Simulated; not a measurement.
**BiB2Sb (ordered alloy on zincblende lattice): Wannier runs under varied settings**

Which of these Wannier inputs for BiB2Sb (ordered alloy on zincblende lattice) end well? Each is run as it stands.

Program: an electronic-structure code. Level of theory: plane waves, PAW; the settings change from run to run, as each input shows. These are calculated values, not measurements.

1 further run of the same task is left out (it didn't finish). Runs told in other sessions of the task aren't counted.

## 1. Starting point

Symmetry: P-4m2, No. 115, tetragonal system. The conventional cell has a = 3.793 Å, b = 3.793 Å, c = 5.365 Å, α = 90.00°, β = 90.00°, γ = 90.00°. Around Sb (site symmetry -4m2) lie 4 B at 2.29 Å. B (site symmetry 2mm) has 2 Sb at 2.29 Å and 2 Bi at 2.36 Å in its first shell of neighbours. Around Bi (site symmetry -4m2) lie 4 B at 2.36 Å.

Coordinates:

```cif
data_structure
_symmetry_space_group_name_H-M 'P 1'
_symmetry_Int_Tables_number 1
_cell_length_a 3.7932
_cell_length_b 3.7932
_cell_length_c 5.3646
_cell_angle_alpha 90.000
_cell_angle_beta 90.000
_cell_angle_gamma 90.000
_cell_volume 77.19
loop_
_atom_site_label
_atom_site_type_symbol
_atom_site_fract_x
_atom_site_fract_y
_atom_site_fract_z
_atom_site_occupancy
Sb1 Sb 0.00000 0.00000 0.00000 1
B1 B 0.00000 0.50000 0.76182 1
Bi1 Bi 0.50000 0.50000 0.50000 1
B2 B 0.50000 0.00000 0.23818 1
```

The cell was relaxed beforehand with r2SCAN; those runs aren't shown. No run includes spin-orbit coupling, which matters for Bi, Sb.

## 2. Try 1

The input, input.yaml:

```yaml
crystal:
  lattice:
    - [3.7932038829, 0.0, 0.0]
    - [0.0, 3.7932038829, 0.0]
    - [0.0, 0.0, 5.3645596203]
  atoms:
    - { symbol: Sb, position: [0.0, 0.0, 0.0] }
    - { symbol: B, position: [0.0, 0.5, 0.7618180387] }
    - { symbol: Bi, position: [0.5, 0.5, 0.5] }
    - { symbol: B, position: [0.5, 0.0, 0.2381819613] }
kpoints:
  mp_grid: { grid: [6, 6, 4] }
  band_path:
    path:
      - [[0.0, 0.0, 0.0], [3.464933597714e-53, 0.5, 1.844924719987e-68], [0.5, 0.5, 8.699578180836e-33], [0.0, 0.0, 0.0], [3.18770981206e-49, -1.078327280621e-84, 0.5], [-1.168219432947e-49, 0.5, 0.5], [0.5, 0.5, 0.5], [3.18770981206e-49, -1.078327280621e-84, 0.5]]
      - [[3.464933597714e-53, 0.5, 1.844924719987e-68], [-1.168219432947e-49, 0.5, 0.5]]
      - [[0.5, 0.5, 8.699578180836e-33], [0.5, 0.5, 0.5]]
    npoints: 10
hamiltonian:
  xc: r2scan
scf:
  occupations: { method: fixed }
  n_extra_bands: 6
output:
  forces: false
  stress: false
  eigenvalues: true
  wannier:
    kmesh: [4, 4, 4]
    projections:
      - { species: B, l: s, shell: 2 }
      - { species: Bi, l: s, shell: 6 }
      - { species: Sb, l: p, shell: 5 }
    minimise: true
    write_hr: true
    conv_tol: 1.0e-08
    max_iter: 3000
    disentanglement: { window: [0.58, 23.33], frozen_window: [7.08, 12.13] }
```

The run is started by

```console
> dft run input.yaml --threads 4 --pin off --max-ram 3686MiB --backend cpu --events-out ev --progress --plain --runs-dir out
```

Log:

```text
Warning: RAYON_NUM_THREADS=4 ignored (pool sized by the plan → 4); use --threads N
scf.n_extra_bands = 6 over 18 filled bands (N_el = 36.0): the run solves 24 bands
Engine: dft, aarch64-unknown-linux-gnu
Pseudopotentials: kind: paw
Pseudopotential: Sb, paw, valence charge 15, recommended cutoff 500 eV (meta_gga), Sb.paw
Pseudopotential: B, paw, valence charge 3, recommended cutoff 500 eV (meta_gga), B.paw
Pseudopotential: Bi, paw, valence charge 15, recommended cutoff 500 eV (meta_gga), Bi.paw
Functional definition: r2SCAN
  parameter k0 = 0.174
  parameter k1 = 0.065
  parameter a1 = 4.9479
  exchange = r2scan_x(k0 = k0, k1 = k1, a1 = a1)
  correlation = r2scan_c
Crystal: 4 atoms, lattice volume = 77.187 Å³
Basis set: ecut = 500 eV, 1923 PW (Γ), exchange–correlation on 120×120×160 points (64 copies of the dense FFT grid, shifted against one another)
Bands: 24, of which v1, the nominal top of the filled ones, is band 18 counted from 1 (17 counted from 0)
Symmetry: 8 space group operations
Space group: P-4m2 (ITA 115), of the structure as read, at distance tolerance 4.3e-5 Å
k-points: 30 of 144 (time reversal used)
Non-local potential: Sb, projectors of the file, l = 0: 2, l = 1: 2, l = 2: 2, l = 3: 2
Non-local potential: B, projectors of the file, l = 0: 2, l = 1: 2, l = 2: 1
Non-local potential: Bi, projectors of the file, l = 0: 2, l = 1: 2, l = 2: 2, l = 3: 2
PAW form: soft (Blöchl's): semilocal exchange-correlation on the pseudo side does not see the compensation charge
PAW frozen core: Sb, regenerated for the run's functional (the file was generated under x = pbe(κ = 0.804, μ = 0.2195149727645171), c = pbe(β = 0.06672455060314922))
PAW frozen core: B, regenerated for the run's functional (the file was generated under x = pbe(κ = 0.804, μ = 0.2195149727645171), c = pbe(β = 0.06672455060314922))
PAW frozen core: Bi, regenerated for the run's functional (the file was generated under x = pbe(κ = 0.804, μ = 0.2195149727645171), c = pbe(β = 0.06672455060314922))
PAW one-centre angular grid: Sb, 590 points (default); XC on 160 Gauss nodes
PAW one-centre angular grid: B, 302 points (default); XC on 160 Gauss nodes
PAW one-centre angular grid: Bi, 590 points (default); XC on 160 Gauss nodes
Initial density: superposition of atomic densities (neutral atoms: chi_scale 0, normalization atom), corrected by the library's trained network
Initial wavefunctions: pseudopotential atomic-orbital guess
Functional: x = r2scan, c = r2scan; τ floored in thin density (d = 2e-4 eV/Å³)
SCF iter   1: F=—  HF=-19221.066245 eV  |F-HF|=—  |Δ(HF+E_count)|=         —  Δρ=5.95e-3  dr2=2.80e-2  dr2_τ=1.37e-1  ethr=1.77e-3  ⟨swp⟩=4.9  Hψ=3029  notcnv=0  defer=114
preconditioner: auto → Resta (q_TF=auto, 2.403 Å⁻¹)  ε∞=3.7  [insulator: Δε(μ)=0.705 eV  Ē_g=10.224 eV  n_scr=20 (ndim 8)  ℏωp=16.9 eV  f_vac=0.006  ε∞_Penn≈3.7]
SCF iter   2: F=—  HF=-19221.103653 eV  |F-HF|=—  |Δ(HF+E_count)|=   3.74e-2  Δρ=2.57e-3  dr2=3.62e-3  dr2_τ=1.25e-4  ethr=7.78e-5  ⟨swp⟩=2.0  Hψ=1273  notcnv=0  defer=116
SCF iter   3: F=—  HF=-19221.103754 eV  |F-HF|=—  |Δ(HF+E_count)|=   1.01e-4  Δρ=8.62e-4  dr2=4.02e-4  dr2_τ=8.93e-6  ethr=1.01e-5  ⟨swp⟩=2.1  Hψ=911  notcnv=0  defer=117
SCF iter   4: F=—  HF=-19221.103819 eV  |F-HF|=—  |Δ(HF+E_count)|=   6.53e-5  Δρ=1.59e-4  dr2=3.01e-5  dr2_τ=6.27e-7  ethr=1.12e-6  ⟨swp⟩=2.6  Hψ=1181  notcnv=0  defer=114
SCF iter   5: F=—  HF=-19221.103825 eV  |F-HF|=—  |Δ(HF+E_count)|=   5.75e-6  Δρ=5.79e-5  dr2=3.43e-6  dr2_τ=3.71e-8  ethr=8.35e-8  ⟨swp⟩=2.6  Hψ=1195  notcnv=0  defer=62
SCF iter   6: F=-19221.103826 eV  HF=-19221.103826 eV  |F-HF|=2.14e-8  |Δ(HF+E_count)|=   7.19e-7  Δρ=9.97e-6  dr2=8.53e-8  dr2_τ=2.25e-9  ethr=2.78e-10  ⟨swp⟩=8.4  Hψ=3909  notcnv=0
SCF 1 converged in 6 iterations: F = -19221.103826 eV  dr2 = 8.53e-8
NSCF: frozen V_eff on 93 k-points
NSCF: frozen V_eff on 21 k-points
the Wannier pass solved 21 of the 64 points of its mesh, and has the states at the others by symmetry: states obtained by the crystal's operations at points that were solved too leave a residual of 2.65e-13 eV (read by the count's bands and the next), within 8.33e-6 eV
NSCF: frozen V_eff on 21 k-points
the Wannier pass solved 21 of the 64 points of its mesh, and has the states at the others by symmetry: states obtained by the crystal's operations at points that were solved too leave a residual of 2.67e-13 eV (read by the count's bands and the next), within 8.33e-6 eV
NSCF: frozen V_eff on 21 k-points
the Wannier pass solved 21 of the 64 points of its mesh, and has the states at the others by symmetry: states obtained by the crystal's operations at points that were solved too leave a residual of 4.36e-13 eV (read by the count's bands and the next), within 8.33e-6 eV
SCF converged after 6 iterations
Free energy (F): -19221.103826 eV
Harris-Foulkes:  -19221.103826 eV  (|F-HF|=2.14e-8)
Internal energy: -19221.103826 eV  (E = F + TS)
E sigma→0 (E₀):  -19221.103826 eV
Fermi energy:    10.578334 eV
--- Per-component energies (eV) ---
  E_band       = -260.565601
  E_kinetic    = 600.050370
  E_local      = -3153.422275  (includes V_loc(G=0)·N_el)
  E_nonlocal   = 950.351647
  E_hartree    = 1236.955535
  E_xc         = -327.013269
  E_vxc        = -335.502726  (∫ρ·V_xc dr)
  E_paw        = -15456.191582  (= ΣΔE_a)
  E_vpaw       = -816.767364  (= ΣTr[D̂ρ^β])
  E_aug_tail   = -0.000282  (compensation charges beyond the density's cutoff)
  E_vtau       = 20.827389  (kinetic-family band-sum trace: ∫τ·v_τ [+ j·A + Jᵃ·Aᵃ] dr)
  E_ewald      = -3073.178671
  E_core_change = 1.344700  (= ΣΔE_core)
  E_smearing   = -0.000000  (= −TS)
  E_closure    = 0.000000  (closes the sum)
  Σ components = -19221.103826   (vs F -19221.103826, Δ=0.00e0)
--- Band table (eV; the first three rows and the last of 30) ---
  k-point 0: bands = ["-19.7125", "-19.6949", "-19.6949", "-19.6751", "-19.6458", "-13.3074", "-13.2207", "-13.2207", "-13.1858", "-13.1475", "-4.0662", "-0.1845", "2.0650", "6.7446", "6.7446", "10.4491", "10.5783", "10.5783", "11.5381", "11.7625", "12.3352", "13.5815", "13.5815", "13.6534"]
  k-point 1: bands = ["-19.7125", "-19.6949", "-19.6949", "-19.6750", "-19.6458", "-13.3075", "-13.2212", "-13.2212", "-13.1850", "-13.1475", "-3.7827", "-1.3431", "3.6329", "7.0689", "7.0689", "8.7662", "9.5477", "9.5477", "11.3326", "12.5246", "12.9884", "13.5546", "14.8769", "14.8769"]
  k-point 2: bands = ["-19.7125", "-19.6949", "-19.6949", "-19.6748", "-19.6458", "-13.3075", "-13.2216", "-13.2216", "-13.1842", "-13.1475", "-3.2131", "-2.4159", "5.8037", "6.5672", "7.7688", "7.7688", "8.3883", "8.3883", "11.4880", "12.2300", "13.7791", "13.7817", "16.9070", "16.9070"]
  k-point 29: bands = ["-19.7016", "-19.7016", "-19.6685", "-19.6609", "-19.6592", "-13.2514", "-13.2514", "-13.1957", "-13.1642", "-13.1412", "-0.7616", "0.4757", "2.3775", "2.3775", "5.6338", "5.6338", "5.9470", "6.0460", "14.5439", "14.8784", "14.8784", "15.3789", "16.1648", "16.1648"]
Error: a combination of the trial orbitals is all but absent from the optimal subspace at ik = 0: its weight there is 1.3e-15 of the largest combination's or less, which the computation cannot tell from zero, so that the projections give no starting gauge (the trial orbitals are those of output.wannier.projections, and ik = 0 is k-point 1 of the .win and .amn files); move output.wannier.disentanglement.frozen_window, whose bands are always kept in the subspace
```

Run time: 13 s. Hardware: 4 threads of Arm Neoverse V1, shared host; peak memory 0.51 GiB.

Diagnosis: It ended in an error. Some combination of the trial orbitals has almost no weight, at one k point, in the states chosen from the window. To mend it, choose trial orbitals that match the bands, or move the windows as the message advises.

## 3. Try 2

input.yaml, as its differences from that of step 2:

```diff
@@ -19,3 +19,3 @@
 hamiltonian:
-  xc: r2scan
+  xc: pbe
 scf:
@@ -29,6 +29,3 @@
     kmesh: [4, 4, 4]
-    projections:
-      - { species: B, l: s, shell: 2 }
-      - { species: Bi, l: s, shell: 6 }
-      - { species: Sb, l: p, shell: 5 }
+    projections: [{ species: Si, l: p }]
     minimise: true
@@ -36,3 +33,2 @@
     conv_tol: 1.0e-08
-    max_iter: 3000
-    disentanglement: { window: [0.58, 23.33], frozen_window: [7.08, 12.13] }
+    max_iter: 1000
```

The run is started by

```console
> dft run input.yaml --threads 4 --pin off --max-ram 3686MiB --backend cpu --events-out ev --progress --plain --runs-dir out
```

Log:

```text
Error: inconsistent input (output.wannier.projections[].species, crystal.atoms): output.wannier: Si is not a species of this cell
```

It took 0.06 s on 4 threads of Arm Neoverse V1, shared host; peak memory 0.084 GiB.

Diagnosis: Refused before any calculation. The projections name an element that isn't in the cell. Fix: name an element of the cell.

## 4. Try 3

input.yaml, as its differences from that of step 3:

```diff
@@ -22,3 +22,3 @@
   occupations: { method: fixed }
-  n_extra_bands: 6
+  n_extra_bands: 16
 output:
@@ -29,3 +29,9 @@
     kmesh: [4, 4, 4]
-    projections: [{ species: Si, l: p }]
+    projections:
+      - { species: Sb, l: s, shell: 5 }
+      - { species: Sb, l: p, shell: 5 }
+      - { species: B, l: s, shell: 2 }
+      - { species: B, l: p, shell: 2 }
+      - { species: Bi, l: s, shell: 6 }
+      - { species: Bi, l: p, shell: 6 }
     minimise: true
@@ -34 +40,2 @@
     max_iter: 1000
+    disentanglement: { window: [-17.61, 13.42], frozen_window: [9.41, 13.22] }
```

The run is started by

```console
> dft run input.yaml --threads 4 --pin off --max-ram 3686MiB --backend cpu --events-out ev --progress --plain --runs-dir out
```

Log:

```text
Warning: RAYON_NUM_THREADS=4 ignored (pool sized by the plan → 4); use --threads N
scf.n_extra_bands = 16 over 18 filled bands (N_el = 36.0): the run solves 34 bands
[... 2 set-up lines as earlier in the session ...]
Pseudopotential: Sb, paw, valence charge 15, recommended cutoff 420 eV (normal), Sb.paw
Pseudopotential: B, paw, valence charge 3, recommended cutoff 420 eV (normal), B.paw
Pseudopotential: Bi, paw, valence charge 15, recommended cutoff 420 eV (normal), Bi.paw
Functional definition: PBE
  parameter kappa = 0.804
  parameter beta = 0.06672455060314922
  exchange = pbe_x(kappa = kappa, mu = beta*pi^2/3)
  correlation = pbe_c(beta = beta)
Crystal: 4 atoms, lattice volume = 77.187 Å³
Basis set: ecut = 420 eV, 1489 PW (Γ)
Bands: 34, of which v1, the nominal top of the filled ones, is band 18 counted from 1 (17 counted from 0)
[... 2 set-up lines as earlier in the session ...]
k-points: 30 of 144 (time reversal used)
[... 4 set-up lines as earlier in the session ...]
PAW one-centre angular grid: Sb, 590 points (default); XC on 64 Gauss nodes
PAW one-centre angular grid: B, 110 points (default); XC on 64 Gauss nodes
PAW one-centre angular grid: Bi, 590 points (default); XC on 64 Gauss nodes
[... 2 set-up lines as earlier in the session ...]
Functional: x = pbe(κ = 0.804, μ = 0.2195149727645171), c = pbe(β = 0.06672455060314922)
SCF iter   1: F=—  HF=-19190.498578 eV  |F-HF|=—  |Δ(HF+E_count)|=         —  Δρ=2.13e-3  dr2=4.95e-3  ethr=1.77e-3  ⟨swp⟩=5.0  Hψ=3769  notcnv=0  defer=414
preconditioner: auto → Resta (q_TF=auto, 2.403 Å⁻¹)  ε∞=2.5  [insulator: Δε(μ)=0.632 eV  Ē_g=13.939 eV  n_scr=20 (ndim 8)  ℏωp=16.9 eV  f_vac=0.006  ε∞_Penn≈2.5]
SCF iter   2: F=—  HF=-19190.496954 eV  |F-HF|=—  |Δ(HF+E_count)|=   1.62e-3  Δρ=8.15e-4  dr2=6.27e-4  ethr=1.37e-5  ⟨swp⟩=2.3  Hψ=1873  notcnv=0  defer=417
SCF iter   3: F=—  HF=-19190.497168 eV  |F-HF|=—  |Δ(HF+E_count)|=   2.15e-4  Δρ=4.62e-4  dr2=2.26e-4  ethr=1.74e-6  ⟨swp⟩=2.3  Hψ=1281  notcnv=0  defer=417
SCF iter   4: F=—  HF=-19190.497356 eV  |F-HF|=—  |Δ(HF+E_count)|=   1.88e-4  Δρ=7.56e-5  dr2=6.62e-6  ethr=6.27e-7  ⟨swp⟩=2.0  Hψ=1013  notcnv=0  defer=403
SCF iter   5: F=—  HF=-19190.497358 eV  |F-HF|=—  |Δ(HF+E_count)|=   2.28e-6  Δρ=1.67e-5  dr2=1.65e-7  ethr=1.84e-8  ⟨swp⟩=2.0  Hψ=977  notcnv=0  defer=289
SCF iter   6: F=-19190.497359 eV  HF=-19190.497359 eV  |F-HF|=3.57e-9  |Δ(HF+E_count)|=   4.57e-7  Δρ=3.67e-6  dr2=1.30e-8  ethr=2.78e-10  ⟨swp⟩=12.1  Hψ=6447  notcnv=0
SCF 1 converged in 6 iterations: F = -19190.497359 eV  dr2 = 1.30e-8
NSCF: frozen V_eff on 93 k-points
NSCF: frozen V_eff on 21 k-points
the Wannier pass solved 21 of the 64 points of its mesh, and has the states at the others by symmetry: states obtained by the crystal's operations at points that were solved too leave a residual of 3.16e-13 eV (read by the count's bands and the next), within 8.33e-6 eV
SCF converged after 6 iterations
Free energy (F): -19190.497359 eV
Harris-Foulkes:  -19190.497359 eV  (|F-HF|=3.57e-9)
Internal energy: -19190.497359 eV  (E = F + TS)
E sigma→0 (E₀):  -19190.497359 eV
Fermi energy:    10.616060 eV
--- Per-component energies (eV) ---
  E_band       = -237.189415
  E_kinetic    = 602.869259
  E_local      = -3152.529354  (includes V_loc(G=0)·N_el)
  E_nonlocal   = 948.678035
  E_hartree    = 1235.220689
  E_xc         = -350.680962
  E_vxc        = -313.022655  (∫ρ·V_xc dr)
  E_paw        = -15400.875920  (= ΣΔE_a)
  E_vpaw       = -793.627792  (= ΣTr[D̂ρ^β])
  E_aug_tail   = -0.000435  (compensation charges beyond the density's cutoff)
  E_ewald      = -3073.178671
  E_smearing   = -0.000000  (= −TS)
  E_closure    = 0.000000  (closes the sum)
  Σ components = -19190.497359   (vs F -19190.497359, Δ=0.00e0)
--- Band table (eV; the first three rows and the last of 30) ---
  k-point 0: bands = ["-18.7918", "-18.7771", "-18.7771", "-18.7650", "-18.7381", "-12.4470", "-12.3677", "-12.3677", "-12.3450", "-12.3093", "-3.3403", "0.2693", "2.6554", "7.0111", "7.0111", "10.4877", "10.6161", "10.6161", "11.4657", "11.6386", "12.1658", "13.4978", "13.4978", "13.5527", "17.6722", "19.6467", "19.6467", "19.6680", "21.5298", "21.6097", "21.6097", "22.0546", "22.2445", "24.2678"]
  k-point 1: bands = ["-18.7918", "-18.7772", "-18.7772", "-18.7649", "-18.7381", "-12.4471", "-12.3681", "-12.3681", "-12.3442", "-12.3093", "-3.0742", "-0.7660", "4.0780", "7.3179", "7.3179", "8.8941", "9.6547", "9.6547", "11.2609", "12.3748", "12.8281", "13.3567", "14.6955", "14.6955", "18.6116", "18.6422", "18.6422", "19.1865", "19.3253", "22.1500", "22.1791", "22.1791", "23.8961", "23.9078"]
  k-point 2: bands = ["-18.7919", "-18.7772", "-18.7772", "-18.7648", "-18.7381", "-12.4471", "-12.3685", "-12.3685", "-12.3435", "-12.3093", "-2.5512", "-1.7511", "6.1185", "6.8161", "7.9805", "7.9805", "8.5623", "8.5623", "11.4242", "12.0964", "13.5473", "13.5609", "16.5780", "16.5780", "16.8303", "16.8303", "17.5286", "18.4839", "21.6549", "22.2754", "22.4722", "23.5703", "23.8991", "23.8991"]
  k-point 29: bands = ["-18.7830", "-18.7830", "-18.7528", "-18.7524", "-18.7502", "-12.3952", "-12.3952", "-12.3541", "-12.3167", "-12.3039", "-0.2984", "0.9016", "2.9761", "2.9761", "5.9062", "5.9062", "6.2287", "6.3097", "14.2363", "14.5888", "14.5888", "15.0183", "15.9190", "15.9190", "16.7729", "16.7825", "19.7670", "20.5383", "22.3674", "23.3782", "23.9497", "23.9497", "25.0485", "25.0485"]
Error: output.wannier: at mesh point 2 (counted from 0) output.wannier.disentanglement.window holds 15 states for 16 functions, beside 0 of inner shells that are left out. Raise the window's top, and output.wannier.disentanglement.top_band where it is typed. No Wannier file is written
```

Wall time 6.4 s (4 threads of Arm Neoverse V1, shared host); peak memory 0.41 GiB.

What is wrong: The run stopped with an error. At some k point the outer window holds fewer states than there are functions. 

## 5. Summary

```tsv
try	settings	ended	fault	time
1	r2SCAN, 6 functions, 4×4×4, window 0.58 to 23.33 eV, frozen 7.08 to 12.13 eV	stopped by an error	some combination of the trial orbitals has almost no weight, at one k point, in the states chosen from the window	13 s
2	PBE, 0 functions, 4×4×4	refused	the projections name an element that isn't in the cell	0.06 s
3	PBE, 16 functions, 4×4×4, window -17.61 to 13.42 eV, frozen 9.41 to 13.22 eV	stopped by an error	at some k point the outer window holds fewer states than there are functions	6.4 s
```

2 stopped by an error, 1 refused. No run passed without a fault or warning, so no result is quoted.
